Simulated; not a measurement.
# Ti2SnC: one candidate structure, part 2 of 2

Where does Ti2SnC go from the start given, CaFeO2 type (P4/mmm, No. 123)?

DFT PBE, scalar-relativistic, plane waves, PAW.

## 4. The relaxation

File input.yaml:

```yaml
crystal:
  lattice:
    - [4.1648882595, 0.0, 0.0]
    - [0.0, 4.1648882595, 0.0]
    - [0.0, 0.0, 4.0622167182]
  atoms:
    - { symbol: Ti, position: [0.5, 0.0, 0.0] }
    - { symbol: Ti, position: [0.0, 0.5, 0.0] }
    - { symbol: Sn, position: [0.5, 0.5, 0.5] }
    - { symbol: C, position: [0.0, 0.0, 0.0] }
basis:
  ecutwfc: 420
kpoints:
  mp_grid: { grid: [12, 12, 12] }
hamiltonian:
  xc: pbe
scf:
  occupations: { method: gaussian, width: 0.1 }
output:
  forces: true
  stress: true
  eigenvalues: true
relax:
  adjacent_minimum: "off"
  f_tol: 0.01
  max_steps: 80
  cell: { stress_tol: 0.05 }
```

Command:

```console
> dft run input.yaml --threads 1 --pin off --max-ram 2560MiB --backend cpu --events-out ev --progress --plain --runs-dir out
```

Log, cut to the lines that bear on the results:

```text
Warning: RAYON_NUM_THREADS=1 ignored (pool sized by the plan → 1); use --threads N
[...]
Pseudopotentials: kind: paw
Pseudopotential: Ti, paw, valence charge 12, recommended cutoff 420 eV (normal), Ti.paw
Pseudopotential: Sn, paw, valence charge 14, recommended cutoff 420 eV (normal), Sn.paw
Pseudopotential: C, paw, valence charge 4, recommended cutoff 420 eV (normal), C.paw
Functional definition: PBE
[...]
Crystal: 4 atoms, lattice volume = 70.464 Å³
Basis set: ecut = 420 eV, 1357 PW (Γ), exchange–correlation on 60×60×60 points (8 copies of the dense FFT grid, shifted against one another)
Bands: 26, of which v1, the nominal top of the filled ones, is band 21 counted from 1 (20 counted from 0)
Symmetry: 16 space group operations
Space group: P4/mmm (ITA 123), of the structure as read, at distance tolerance 4.1e-5 Å
k-points: 196 of 1728
[...]
  atom   4  C      0.00000000     0.00000000     0.00000000
[...]
--- Stress (GPa, compression-positive) ---
       -0.013408      -0.000000      -0.000000
       -0.000000      -0.013408      -0.000000
       -0.000000      -0.000000       0.001176
  P = ⅓ Tr σ = -0.0085 GPa (-0.085 kbar)
--- Band table (eV; the first three rows and the last of 196) ---
[... band rows left out ...]
[...]
--- Relaxed structure (3 steps of the walk, 3 accepted, 1 SCFs on fresh bases) ---
  F+E_penalty+E_count = -11274.76774597 eV   max|allowed force component| = 2.945e-29 eV/Å   (the final SCF, on the basis selected at the relaxed cell)
  cell:  # Å, volume = 70.6747 Å³
    - [4.164395620795648, 6.068815421743121e-36, 0.0]
    - [6.068815421743121e-36, 4.164395620795648, 0.0]
    - [0.0, 0.0, 4.075303418336937]
  atoms:
    - { symbol: Ti, position: [0.49999999999999994, -8.467173265508571e-39, 0.0] }
    - { symbol: Ti, position: [-8.467173265508571e-39, 0.49999999999999994, 0.0] }
    - { symbol: Sn, position: [0.49999999999999994, 0.49999999999999994, 0.5] }
    - { symbol: C, position: [-3.104630197353117e-38, -8.4671732655085e-39, 0.0] }
```

Run time: 2.9 min. Hardware: 1 thread of AMD EPYC (Zen 3), shared host; peak memory 0.6 GiB.

The steps of the relaxation:

```
step  energy from step 1 (eV/cell)  largest force component (eV/Å)  pressure (GPa)  volume (Å³)
   1                        0.0000                          0.0000            0.21        70.46
   2                        0.0001                          0.0000           -0.23        70.86
   3                       -0.0002                          0.0000           -0.01        70.67
   4                       -0.0003                          0.0000           -0.01        70.67
```

Step 1 is the start. Step 4 repeats the geometry before it on a plane-wave basis chosen anew for that cell, so its energy need not be comparable with the rows above.

|  | before | after | change |
| --- | --- | --- | --- |
| a (Å) | 4.165 | 4.164 | 0.0 % |
| b (Å) | 4.165 | 4.164 | 0.0 % |
| c (Å) | 4.062 | 4.075 | +0.3 % |
| volume (Å³/atom) | 17.62 | 17.67 | +0.3 % |
| shortest distance (Å) | 2.082 | 2.082 | 0.0 % |
| space group (0.01 Å) | P4/mmm | P4/mmm | same |

Forces and stress were held to the start's 16 operations: a distortion of lower symmetry was not tested.

## 5. Variant: xc rpbe, hubbard.sites [{species: Ti, l: d, u_eff: 6.0}], hubbard.double_counting fll, ecutwfc left out

File input.yaml:

```yaml
crystal:
  lattice:
    - [4.1643956208, 0.0, 0.0]
    - [0.0, 4.1643956208, 0.0]
    - [0.0, 0.0, 4.0753034183]
  atoms:
    - { symbol: Ti, position: [0.5, 0.0, 0.0] }
    - { symbol: Ti, position: [0.0, 0.5, 0.0] }
    - { symbol: Sn, position: [0.5, 0.5, 0.5] }
    - { symbol: C, position: [0.0, 0.0, 0.0] }
kpoints:
  mp_grid: { grid: [12, 12, 12] }
hamiltonian:
  xc: rpbe
  hubbard: { sites: [{ species: Ti, l: d, u_eff: 6.0 }], double_counting: fll }
scf:
  occupations: { method: gaussian, width: 0.1 }
output:
  forces: true
  eigenvalues: true
  stress: true
```

Command:

```console
> dft run input.yaml --threads 1 --pin off --max-ram 2560MiB --backend cpu --events-out ev --progress --plain --runs-dir out
```

Log, cut to the lines that bear on the results:

```text
Warning: RAYON_NUM_THREADS=1 ignored (pool sized by the plan → 1); use --threads N
Ti: projections on atomic orbitals take those of the free atom [Ne] 3s2 3p6 3d2 4s2, of charge +0.00 (hamiltonian.pseudopotentials.projection_atoms); the dataset's partial waves leave at most 4.1e-7 of an orbital's norm unspanned inside its sphere
Sn: projections on atomic orbitals take those of the free atom [Kr] 4d10 5s2 5p2, of charge +0.00 (hamiltonian.pseudopotentials.projection_atoms); the dataset's partial waves leave at most 5.0e-6 of an orbital's norm unspanned inside its sphere
C: projections on atomic orbitals take those of the free atom [He] 2s2 2p2, of charge +0.00 (hamiltonian.pseudopotentials.projection_atoms); the dataset's partial waves leave at most 3.7e-9 of an orbital's norm unspanned inside its sphere
[...]
[... 1 set-up line as earlier in the session ...]
[...]
SCF iter  11: F=-11282.131815 eV  HF=-11282.131815 eV  |F-HF|=6.62e-9  |Δ(HF+E_count)|=   6.21e-7  Δρ=9.46e-6  dr2=5.41e-8  ethr=2.38e-10  ⟨swp⟩=5.8  Hψ=26311  notcnv=0
[...]
SCF converged after 11 iterations
Free energy (F): -11282.131815 eV
[...]
E sigma→0 (E₀):  -11282.127889 eV
Entropy (-TS):   -0.007852 eV (-1.963 meV/atom)
Fermi energy:    11.907867 eV
[...]
--- Forces (eV/Å), atoms counted from 1 ---
  atom   1  Ti     0.00000000     0.00000000     0.00000000
  atom   2  Ti     0.00000000     0.00000000     0.00000000
  atom   3  Sn     0.00000000     0.00000000     0.00000000
  atom   4  C     -0.00000000    -0.00000000     0.00000000
[...]
--- Stress (GPa, compression-positive) ---
        9.605636       0.000000       0.000000
        0.000000       9.605636       0.000000
        0.000000       0.000000       6.370031
  P = ⅓ Tr σ = 8.5271 GPa (85.271 kbar)
--- Band table (eV; the first three rows and the last of 196) ---
[... band rows left out ...]
[...]
Occupation matrices written to <dir>
```

It took 77 s on 1 thread of AMD EPYC (Zen 3), shared host; peak memory 0.86 GiB.

| run | ending | energy change | pressure (GPa) | gap (eV) | force (eV/Å) | cycles | time |
| --- | --- | --- | --- | --- | --- | --- | --- |
| step 4 | converged | - | 0.0 | 0.00 | 0.00 | - | 2.9 min |
| variant | converged | not comparable | 8.5 | 0.00 | 0.00 | 11 | 77 s |

A change of functional puts the total energy on another scale; the pressure goes from 0.0 to 8.5 GPa. The Hubbard U and double counting of the Hubbard term changed too.

## 6. Results

The summary covers parts 1 to 2. Changes of volume or cell count from the first structure of part 1.

Formation energies count from the elements, computed with the same settings in runs not shown here.

```
                          quantity                                                                      value
                              cell  a = 4.164 Å, b = 4.164 Å, c = 4.075 Å, α = 90.00°, β = 90.00°, γ = 90.00°
                       space group                                                           P4/mmm (No. 123)
                            volume                                                              17.67 Å³/atom
                   gap on the mesh                                                               none (metal)
formation energy from the elements                                                             -0.068 eV/atom
```

**Reading.** The space group stayed P4/mmm, and from the first guess the volume went from 14.41 to 17.67 Å³/atom. With -0.07 eV/atom it lies under the elements, which doesn't yet make it stable against other compounds of them.
